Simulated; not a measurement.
**LaP: a single-point run**

The task is a single-point run on LaP. The structure is shown as the input types it.

Computed with an electronic-structure code (density functional or hybrid calculation with the settings of its input, plane waves (as first typed), unless a step's input says otherwise).

**1. Starting point**

Symmetry: Fm-3m, No. 225, cubic system. The conventional cell has a = 6.075 Å, b = 6.075 Å, c = 6.075 Å, α = 90.00°, β = 90.00°, γ = 90.00°. Around La (site symmetry m-3m) lie 6 P at 3.04 Å. P (site symmetry m-3m) is surrounded by 6 La at 3.04 Å.

Coordinates:

```
CELL_PARAMETERS angstrom
0.00000 3.03744 3.03744
3.03744 0.00000 3.03744
3.03744 3.03744 0.00000
ATOMIC_POSITIONS crystal
La 0.00000 0.00000 0.00000
P 0.50000 0.50000 0.50000
```

**2. The calculation**

input.yaml reads:

```yaml
crystal:
  lattice:
    - [0.0, 3.0374387734, 3.0374387734]
    - [3.0374387734, 0.0, 3.0374387734]
    - [3.0374387734, 3.0374387734, 0.0]
  atoms:
    - { symbol: La, position: [0.0, 0.0, 0.0] }
    - { symbol: P, position: [0.5, 0.5, 0.5] }
kpoints:
  mp_grid: { grid: [4, 4, 4] }
hamiltonian:
  xc: hse06
scf:
  occupations: { method: fermi_dirac, width: 0.02 }
  n_extra_bands: 4
  exx: { max_outer_iter: 2 }
output:
  forces: true
  stress: true
  eigenvalues: true
```

The run is started by

```console
$ dft run input.yaml --threads 4 --pin off --max-ram 3686MiB --backend cpu --events-out ev --progress --plain --runs-dir out
```

**Question.** How will this run end, and is anything wrong with its input?

The run converged and reported no error, with warnings (stress exchange threshold loose, stress scf threshold loose). Its log warns: «output.stress: scf.convergence.dr2_threshold = 1e-7 eV (the SCF's general default) is looser than the 2e-10 eV advised for a printed stress (1e-10 eV for each atom of the ...»

The suspect setting: scf.exx.max_outer_iter is 2. The risk: too low a cap on iterations. It still converged here, which does not make the setting sound.

Run again and compare: delete scf.exx.max_outer_iter (the default then holds).

Two timed runs behind this (inputs of 2 atoms) took 13 s of wall time each, on 4 threads of Arm Neoverse N1. Of these: HSE06 single point, 13 s. The hosts were shared, and the program was a development build.
